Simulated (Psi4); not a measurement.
# CH2InN (SMILES N#[C][InH2]) at HF/def2-SV(P) (core potential, sweep point 1)

Aim: the vertical ionisation energy of CH2InN at HF/def2-SV(P) (core potential, sweep point 1), from 2 runs. 

Program for the calculation: Psi4 1.11.

## 1. Starting point

CH2InN: 5 atoms, total charge 0, spin state singlet. As SMILES, `N#[C][InH2]`. Geometry: relaxed at PBE0-D4/def2-TZVP.

Bond lengths: N1–C2 1.154 Å, C2–In3 2.136 Å, In3–H4 1.704 Å, In3–H5 1.704 Å. Angles: N1–C2–In3 180.0°, C2–In3–H4 114.3°, C2–In3–H5 114.4°, H4–In3–H5 131.3°.

## 2. A single-point energy at HF/def2-SV(P) (core potential, sweep point 1)

The input, job.in:

```
memory 1.6 GB

molecule molecule1 {
  0 1
  N      0.144900    -1.912500     1.592000
  C      0.082200    -1.031400     0.848900
  In    -0.033600     0.599300    -0.526000
  H     -1.022800     0.306000    -1.881900
  H      0.879300     1.965100    -0.074400
  symmetry c1
}

set puream true
set scf_type pk

result = energy('hf/def2-SV(P)')
print_variables()
```

Command:

```
$ psi4 -n 1 job.in job.out
```

job.out:

```text
[...]
    !!!  WARNING: ECP capability is in beta. Please check occupations closely.  !!!
[...]
  Running in c1 symmetry.
[...]
  Nuclear repulsion =   91.016401269210164
[...]
  Multiplicity = 1
[...]
  Nalpha       = 18
  Nbeta        = 18
[...]
    Number of basis functions: 58
[...]
   @RHF iter   1:  -282.53856670097173   -1.94914e+00   4.50500e-03 DIIS/ADIIS
[...]
   @RHF iter   9:  -282.57861285359320   -1.02344e-07   7.59182e-07 DIIS
[...]
    Orbital Energies [Eh]
    ---------------------
    Doubly Occupied:
       1A    -15.563283     2A    -11.240955     3A     -5.429225
       4A     -3.690045     5A     -3.682595     6A     -3.680678
       7A     -1.187296     8A     -1.078806     9A     -1.071951
      10A     -1.071249    11A     -1.068900    12A     -1.066526
      13A     -0.659540    14A     -0.556430    15A     -0.482910
      16A     -0.473451    17A     -0.461864    18A     -0.437069
[...]
  @RHF Final Energy:  -282.57861285359320
   => Energetics <=
    Nuclear Repulsion Energy =             91.0164012692101636
    One-Electron Energy =                -641.3845107863963904
    Two-Electron Energy =                 267.7894966635930132
    Total Energy =                       -282.5786128535931994
[...]
 Multipole Moments:
 ------------------------------------------------------------------------------------
     Multipole            Electronic (a.u.)      Nuclear  (a.u.)        Total (a.u.)
 ------------------------------------------------------------------------------------
 L = 1.  Multiply by 2.5417464519 to convert [e a0] to [Debye]
 Dipole X            :         -1.8114702            1.7154038           -0.0960664
 Dipole Y            :         25.5003572          -24.1470439            1.3533133
 Dipole Z            :        -21.5016490           20.3605645           -1.1410845
 Magnitude           :                                                    1.7727830
[...]
```

It took 2.4 s on 1 thread of Intel Xeon Platinum 8488C (Sapphire Rapids), shared host; peak memory 0.21 GiB.

## 3. The doublet cation at the same level

The input, calc.dat:

```
memory 1.6 GB

molecule {
  1 2
  N      0.144900    -1.912500     1.592000
  C      0.082200    -1.031400     0.848900
  In    -0.033600     0.599300    -0.526000
  H     -1.022800     0.306000    -1.881900
  H      0.879300     1.965100    -0.074400
  symmetry c1
}

set globals {
  basis def2-SV(P)
  reference uhf
  puream true
  scf_type pk
  maxiter 150
}

energy_value = energy('scf')
```

Command:

```
$ psi4 calc.dat calc.out -n 1
```

calc.out:

```text
[...]
    !!!  WARNING: ECP capability is in beta. Please check occupations closely.  !!!
[...]
  Running in c1 symmetry.
[...]
  Nuclear repulsion =   91.016401269210164
[...]
  Multiplicity = 2
[...]
  Nalpha       = 18
  Nbeta        = 17
[...]
    Number of basis functions: 58
[...]
   @UHF iter   1:  -282.08927573663107   -1.49985e+00   5.17947e-03 ADIIS/DIIS
[...]
   @UHF iter  18:  -282.17546030392998   -6.52158e-08   9.62317e-07 DIIS
[...]
   @S^2 Observed:                9.715528327E-01
[...]
    Orbital Energies [Eh]
    ---------------------
    Alpha Occupied:
       1A    -15.766883     2A    -11.425720     3A     -5.698041
       4A     -3.959521     5A     -3.954150     6A     -3.948097
       7A     -1.392196     8A     -1.355602     9A     -1.343404
      10A     -1.340838    11A     -1.335607    12A     -1.331769
      13A     -0.913443    14A     -0.818351    15A     -0.790236
      16A     -0.707172    17A     -0.664704    18A     -0.658085
    Alpha Virtual:
      19A     -0.200021    20A     -0.137207    21A     -0.075384
      22A     -0.068070    23A      0.009759    24A      0.015552
      25A      0.022292    26A      0.091066    27A      0.105082
[...]
  @UHF Final Energy:  -282.17546030392998
   => Energetics <=
    Nuclear Repulsion Energy =             91.0164012692101636
    One-Electron Energy =                -632.6611736230624956
    Two-Electron Energy =                 259.4693120499223369
    Total Energy =                       -282.1754603039299809
  UHF NO Occupations:
  HONO-2 :   16  A 1.9675243
  HONO-1 :   17  A 1.9394281
[...]
 Multipole Moments:
 ------------------------------------------------------------------------------------
     Multipole            Electronic (a.u.)      Nuclear  (a.u.)        Total (a.u.)
 ------------------------------------------------------------------------------------
 L = 1.  Multiply by 2.5417464519 to convert [e a0] to [Debye]
 Dipole X            :         -1.8571949            1.7154038           -0.1417911
 Dipole Y            :         26.1387485          -24.1470439            1.9917047
 Dipole Z            :        -22.0404257           20.3605645           -1.6798612
 Magnitude           :                                                    2.6093919
[...]
```

It took 2.5 s on 1 thread of Intel Xeon Platinum 8488C (Sapphire Rapids), shared host; peak memory 0.21 GiB.

## 4. Results

At HF/def2-SV(P) (core potential, sweep point 1):

```
                                          quantity          value
                      singlet CH2InN: total energy  -282.57861 Eh
                     singlet CH2InN: dipole moment         4.51 D
                       singlet CH2InN: HOMO energy      -11.89 eV
                       singlet CH2InN: LUMO energy        0.05 eV
                     singlet CH2InN: HOMO–LUMO gap       11.94 eV
                      doublet cation: total energy  -282.17546 Eh
doublet cation: HOMO energy (highest over α and β)      -17.01 eV
 doublet cation: LUMO energy (lowest over α and β)      -10.01 eV
                              doublet cation: ⟨S²⟩          0.972
vertical ionisation energy (to the doublet cation)      10.970 eV
```

**Reading.** Removing an electron at fixed nuclei costs 10.97 eV (253 kcal/mol). The negative HOMO energy of the first species, 11.89 eV, lies 0.92 eV above that difference. ⟨S²⟩ (doublet cation) is 0.97 where a pure doublet has 0.75: the reference is spin-contaminated.
